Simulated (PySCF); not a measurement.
# C₃H₈O₂Si: NMR shifts at several levels of theory

How much do the NMR shifts of C₃H₈O₂Si (`C=C(OC)O[SiH3]`) depend on the level of theory, and what does each level cost?

The runs use PySCF 2.14.0, with density-fitted response routines of our own; the level of theory stands in each step. All values are computed, except where a source is named. Atoms count from 0, in the outputs and in this text.

## (1) The starting structure

14 atoms, charge 0, multiplicity 1; geometry from: GFN2-xTB.

Bonds of the start (Å): C0–C1 1.33, C1–O2 1.36, O2–C3 1.41, C1–O4 1.33, O4–Si5 1.64, C0–H6 1.07, C0–H7 1.07, C3–H8 1.09, C3–H9 1.09, C3–H10 1.09, Si5–H11 1.46, Si5–H12 1.46, Si5–H13 1.46.

## (2) Optimising the geometry at PBE0-D3(BJ)/def2-SVP

What the job is given:

```
{"job": {"xc": "PBE0", "basis": "def2-SVP", "d3": "d3bj", "grid": 1, "kind": "geom"}, "charge": 0, "multiplicity": 1}
C     -0.540405     1.617952    -0.869240
C      0.084918     0.586718    -0.314855
O     -0.487154    -0.508922     0.263439
C     -1.890751    -0.591614     0.298267
O      1.414466     0.505902    -0.260383
Si     2.248292    -0.738920     0.411690
H     -1.607509     1.695386    -0.920119
H      0.039599     2.415497    -1.289288
H     -2.121779    -1.531632     0.796102
H     -2.321402     0.239167     0.864776
H     -2.310545    -0.598052    -0.711850
H      1.942472    -0.864437     1.835202
H      1.960525    -1.994633    -0.278751
H      3.588596    -0.232885     0.152843
```

The program printed:

```text
step   0  E = -558.35222451  max force = 0.019904
step   1  E = -558.35702004  max force = 0.004612
step   2  E = -558.35713043  max force = 0.002387
step   3  E = -558.35711730  max force = 0.002563
step   4  E = -558.35720531  max force = 0.000341
step   5  E = -558.35720723  max force = 0.000240
optimisation converged
```

Run time: 36 s. Hardware: 1 thread, shared host.

Relaxation path:

| step | energy from step 0 (eV) | largest force component (eV/Å) |
| --- | --- | --- |
| 0 | 0.0000 | 1.0235 |
| 1 | -0.1305 | 0.2372 |
| 2 | -0.1335 | 0.1227 |
| 3 | -0.1331 | 0.1318 |
| 4 | -0.1355 | 0.0175 |
| 5 | -0.1356 | 0.0123 |

Close pairs (by a distance rule), those that changed most:

| bond | before (Å) | after (Å) | change (Å) |
| --- | --- | --- | --- |
| O4–Si5 | 1.642 | 1.693 | +0.051 |
| Si5–H13 | 1.456 | 1.487 | +0.031 |
| Si5–H11 | 1.461 | 1.490 | +0.029 |
| Si5–H12 | 1.462 | 1.490 | +0.028 |
| C0–H7 | 1.072 | 1.088 | +0.016 |
| C0–H6 | 1.071 | 1.087 | +0.016 |
| C1–O2 | 1.365 | 1.349 | -0.016 |
| C0–C1 | 1.327 | 1.340 | +0.013 |

The final coordinates are the input of the step that follows.

| at the end point | value |
| --- | --- |
| point group (found at 0.08 Å tolerance) | Cs |
| rotational constants (GHz, main isotopes) | 5.170, 1.973, 1.467 |
| dipole moment (D) | 2.06 |

## (3) Nuclear shieldings: WP04/pcSseg-1

What the job is given:

```
{"job": {"kind": "nmr", "xc": "WP04", "basis": "pcSseg-1", "pop": false}, "charge": 0, "multiplicity": 1}
C     -1.279970     1.432964    -0.806720
C     -0.621884     0.409882    -0.244674
O     -1.164625    -0.676030     0.343505
C     -2.561612    -0.791422     0.391696
O      0.711464     0.335999    -0.195971
Si     1.565000    -0.954580     0.490518
H     -2.366354     1.470437    -0.833040
H     -0.705013     2.245278    -1.246844
H     -2.784078    -1.736504     0.901979
H     -3.009946     0.044073     0.955561
H     -2.993876    -0.811737    -0.623061
H      1.278684    -1.089904     1.946445
H      1.283554    -2.234597    -0.218512
H      2.986752    -0.567404     0.289049
```

Level: GIAO WP04/pcSseg-1 NMR shielding, non-relativistic, gas phase.

The program printed:

```text
coarse grid: 12016 points
cycle   1  E = -567.9343220093  dE =  6.820e-01  |g| = 1.158e+00  |ddm| = 3.318e+00
cycle   2  E = -567.5585398501  dE =  3.758e-01  |g| = 1.808e+00  |ddm| = 1.924e+00
cycle   3  E = -568.1540042420  dE = -5.955e-01  |g| = 2.354e-01  |ddm| = 1.395e+00
cycle   4  E = -568.1623217946  dE = -8.318e-03  |g| = 1.221e-01  |ddm| = 2.316e-01
cycle   5  E = -568.1656719502  dE = -3.350e-03  |g| = 3.269e-02  |ddm| = 1.037e-01
cycle   6  E = -568.1659273684  dE = -2.554e-04  |g| = 9.814e-03  |ddm| = 3.277e-02
cycle   7  E = -568.1659447455  dE = -1.738e-05  |g| = 3.953e-03  |ddm| = 7.838e-03
cycle   8  E = -568.1659476176  dE = -2.872e-06  |g| = 4.631e-04  |ddm| = 2.623e-03
final grid: 110944 points
cycle   9  E = -568.2437639003  dE = -4.664e-05  |g| = 9.518e-03  |ddm| = 2.625e-02
cycle  10  E = -568.2437355011  dE =  2.840e-05  |g| = 1.547e-02  |ddm| = 1.337e-02
cycle  11  E = -568.2437799717  dE = -4.447e-05  |g| = 2.331e-03  |ddm| = 9.719e-03
cycle  12  E = -568.2437813316  dE = -1.360e-06  |g| = 3.836e-04  |ddm| = 2.128e-03
cycle  13  E = -568.2437813567  dE = -2.514e-08  |g| = 1.726e-04  |ddm| = 3.445e-04
cycle  14  E = -568.2437813634  dE = -6.660e-09  |g| = 3.633e-05  |ddm| = 1.346e-04
cycle  15  E = -568.2437813637  dE = -3.038e-10  |g| = 7.672e-06  |ddm| = 3.566e-05
converged SCF energy = -568.2437813637

GIAO shielding tensors (ppm)
atom      isotropic    diamagn.    paramagn.     s11        s22        s33       span
  0 C      109.659     256.854    -147.195     44.118    126.049    158.809    114.691
  1 C        3.194     253.337    -250.142    -97.499     46.467     60.615    158.115
  2 O      203.978     408.152    -204.174    113.490    224.026    274.418    160.928
  3 C      116.137     242.715    -126.578     88.820     94.463    165.127     76.308
  4 O      212.608     401.621    -189.013    159.958    222.007    255.860     95.903
  5 Si     382.684     881.222    -498.538    355.105    357.982    434.965     79.861
  6 H       28.623      31.359      -2.736     25.695     27.251     32.922      7.227
  7 H       28.130      31.391      -3.261     25.122     27.363     31.906      6.784
  8 H       28.006      28.156      -0.149     24.232     26.383     33.404      9.172
  9 H       28.263      28.747      -0.484     25.465     25.795     33.529      8.064
 10 H       28.267      28.708      -0.440     25.480     25.803     33.518      8.037
 11 H       27.465      30.616      -3.151     24.377     26.200     31.819      7.441
 12 H       27.469      30.581      -3.111     24.388     26.195     31.825      7.437
 13 H       27.723      29.755      -2.032     24.513     26.134     32.521      8.008
```

Wall time 13 s (1 thread, shared host).

The references, computed at this level on geometries of the same kind, shield at (ppm): ¹H TMS 31.56, ¹³C TMS 172.4, ²⁹Si TMS 338.7, ¹⁷O H2O 317.5. Their shielding less the atom's gives the shift. The references are single molecules in the gas phase, so shifts against H2O, NH3, PH3, H3PO4 or CFCl3 are not on the usual liquid scales and can be off by tens of ppm. Atoms listed in one row are averaged.

| atoms | environment | σ (ppm) | δ (ppm) |
| --- | --- | --- | --- |
| C1 | alkene carbon bearing oxygen | 3.2 | 169.2 |
| C0 | β carbon of an enol-ether or enamine type C=C | 109.7 | 62.8 |
| C3 | methyl carbon bonded to O | 116.1 | 56.3 |
| H11, H12, H13 | hydrogen on a silicon bonded to O | 27.55 | 4.01 |
| H7 | hydrogen on a β carbon of an enol-ether or enamine type C=C | 28.13 | 3.43 |
| H8, H9, H10 | hydrogen on a methyl carbon bonded to O | 28.18 | 3.39 |
| H6 | hydrogen on a β carbon of an enol-ether or enamine type C=C | 28.62 | 2.94 |
| O2 | ether oxygen | 204.0 | 113.6 |
| O4 | oxygen bonded to C, Si | 212.6 | 104.9 |
| Si5 | silicon bonded to O, 3 H | 382.7 | -44.0 |

## (4) Shielding tensors: B97-2/pcSseg-1

The job, as its differences from that of step 3:

```diff
@@ -1,2 +1,2 @@
-{"job": {"kind": "nmr", "xc": "WP04", "basis": "pcSseg-1", "pop": false}, "charge": 0, "multiplicity": 1}
+{"job": {"kind": "nmr", "xc": "B97-2", "basis": "pcSseg-1", "pop": false}, "charge": 0, "multiplicity": 1}
 C     -1.279970     1.432964    -0.806720
```

With the program's defaults for keys left out, this is: GIAO B97-2/pcSseg-1 NMR shielding, non-relativistic, gas phase.

The program printed:

```text
coarse grid: 12016 points
cycle   1  E = -558.7789572871  dE =  7.042e-01  |g| = 7.797e-01  |ddm| = 3.249e+00
cycle   2  E = -558.6744405445  dE =  1.045e-01  |g| = 1.089e+00  |ddm| = 1.209e+00
cycle   3  E = -558.8885067774  dE = -2.141e-01  |g| = 1.017e-01  |ddm| = 7.562e-01
cycle   4  E = -558.8900035995  dE = -1.497e-03  |g| = 5.187e-02  |ddm| = 9.704e-02
cycle   5  E = -558.8905621325  dE = -5.585e-04  |g| = 1.138e-02  |ddm| = 4.188e-02
cycle   6  E = -558.8905905534  dE = -2.842e-05  |g| = 3.840e-03  |ddm| = 1.220e-02
cycle   7  E = -558.8905936527  dE = -3.099e-06  |g| = 1.226e-03  |ddm| = 3.492e-03
final grid: 110944 points
cycle   8  E = -558.9435524428  dE = -4.927e-05  |g| = 5.489e-03  |ddm| = 2.508e-02
cycle   9  E = -558.9435477085  dE =  4.734e-06  |g| = 7.310e-03  |ddm| = 7.061e-03
cycle  10  E = -558.9435565251  dE = -8.817e-06  |g| = 1.037e-03  |ddm| = 4.869e-03
cycle  11  E = -558.9435567008  dE = -1.757e-07  |g| = 4.244e-04  |ddm| = 1.029e-03
cycle  12  E = -558.9435567459  dE = -4.503e-08  |g| = 6.210e-05  |ddm| = 3.507e-04
cycle  13  E = -558.9435567464  dE = -5.589e-10  |g| = 3.741e-05  |ddm| = 6.592e-05
cycle  14  E = -558.9435567467  dE = -2.767e-10  |g| = 6.860e-06  |ddm| = 2.612e-05
converged SCF energy = -558.9435567467

GIAO shielding tensors (ppm)
atom      isotropic    diamagn.    paramagn.     s11        s22        s33       span
  0 C      125.560     255.851    -130.291     63.378    142.530    170.771    107.393
  1 C       18.740     252.070    -233.331    -80.004     62.264     73.959    153.963
  2 O      215.993     405.460    -189.467    118.165    241.093    288.719    170.554
  3 C      129.554     242.522    -112.968    102.159    108.407    178.096     75.937
  4 O      224.224     398.857    -174.633    168.027    235.834    268.810    100.784
  5 Si     395.766     879.391    -483.626    361.928    365.482    459.886     97.958
  6 H       28.393      31.001      -2.608     25.270     26.991     32.919      7.649
  7 H       27.896      30.866      -2.970     24.696     27.013     31.980      7.284
  8 H       27.656      28.034      -0.379     23.646     26.000     33.320      9.674
  9 H       28.012      28.507      -0.495     25.027     25.424     33.585      8.558
 10 H       28.017      28.478      -0.461     25.042     25.436     33.572      8.530
 11 H       26.669      29.781      -3.111     23.514     25.325     31.169      7.655
 12 H       26.673      29.751      -3.077     23.526     25.319     31.176      7.650
 13 H       26.899      29.156      -2.256     23.628     25.338     31.731      8.103
```

It took 13 s on 1 thread, shared host.

This run: δ C1 165.0, C0 58.1, C3 54.1, O2 115.6, H11 4.63, H8 3.48 ppm (means over like atoms).

## (5) Nuclear shieldings: BHandHLYP/pcSseg-1

The job, as its differences from that of step 4:

```diff
@@ -1,2 +1,2 @@
-{"job": {"kind": "nmr", "xc": "B97-2", "basis": "pcSseg-1", "pop": false}, "charge": 0, "multiplicity": 1}
+{"job": {"kind": "nmr", "xc": "BHandHLYP", "basis": "pcSseg-1", "pop": false}, "charge": 0, "multiplicity": 1}
 C     -1.279970     1.432964    -0.806720
```

Level: GIAO BHandHLYP/pcSseg-1 NMR shielding, non-relativistic, gas phase.

The program printed:

```text
coarse grid: 12016 points
cycle   1  E = -558.7348654140  dE =  8.170e-01  |g| = 7.219e-01  |ddm| = 3.198e+00
cycle   2  E = -558.7398635924  dE = -4.998e-03  |g| = 7.404e-01  |ddm| = 8.322e-01
cycle   3  E = -558.8323892315  dE = -9.253e-02  |g| = 6.448e-02  |ddm| = 4.299e-01
cycle   4  E = -558.8329235190  dE = -5.343e-04  |g| = 3.662e-02  |ddm| = 6.130e-02
cycle   5  E = -558.8332080336  dE = -2.845e-04  |g| = 7.540e-03  |ddm| = 2.880e-02
cycle   6  E = -558.8332195794  dE = -1.155e-05  |g| = 1.677e-03  |ddm| = 6.623e-03
cycle   7  E = -558.8332202780  dE = -6.986e-07  |g| = 4.575e-04  |ddm| = 1.712e-03
final grid: 110944 points
cycle   8  E = -558.8749681968  dE = -1.421e-05  |g| = 2.406e-03  |ddm| = 1.048e-02
cycle   9  E = -558.8749686931  dE = -4.963e-07  |g| = 1.985e-03  |ddm| = 2.897e-03
cycle  10  E = -558.8749695070  dE = -8.139e-07  |g| = 3.344e-04  |ddm| = 1.253e-03
cycle  11  E = -558.8749695258  dE = -1.883e-08  |g| = 1.139e-04  |ddm| = 2.959e-04
cycle  12  E = -558.8749695288  dE = -2.943e-09  |g| = 2.407e-05  |ddm| = 1.106e-04
cycle  13  E = -558.8749695289  dE = -1.310e-10  |g| = 6.659e-06  |ddm| = 2.285e-05
converged SCF energy = -558.8749695289

GIAO shielding tensors (ppm)
atom      isotropic    diamagn.    paramagn.     s11        s22        s33       span
  0 C      122.388     255.591    -133.204     53.827    142.865    170.470    116.643
  1 C       13.191     250.623    -237.432    -98.171     60.872     76.872    175.043
  2 O      227.107     406.160    -179.053    129.027    252.300    299.995    170.969
  3 C      130.697     240.940    -110.243    104.226    109.697    178.168     73.942
  4 O      231.463     399.855    -168.392    177.378    240.961    276.049     98.671
  5 Si     399.406     877.873    -478.466    368.758    370.300    459.162     90.404
  6 H       28.396      31.013      -2.617     25.155     26.965     33.067      7.912
  7 H       27.862      30.831      -2.969     24.489     26.993     32.105      7.616
  8 H       27.714      27.915      -0.201     23.552     26.060     33.530      9.978
  9 H       28.115      28.407      -0.292     25.032     25.571     33.742      8.710
 10 H       28.119      28.380      -0.260     25.048     25.582     33.729      8.681
 11 H       26.911      29.762      -2.851     23.727     25.590     31.417      7.690
 12 H       26.916      29.734      -2.819     23.739     25.585     31.423      7.684
 13 H       27.088      29.149      -2.061     23.758     25.449     32.058      8.300
```

It took 12 s on 1 thread, shared host.

Key values: δ C1 170.8, C0 61.6, C3 53.3, O2 107.7, H11 4.47, H7 3.58 ppm (means over like atoms).

[end of part 1 of 2]
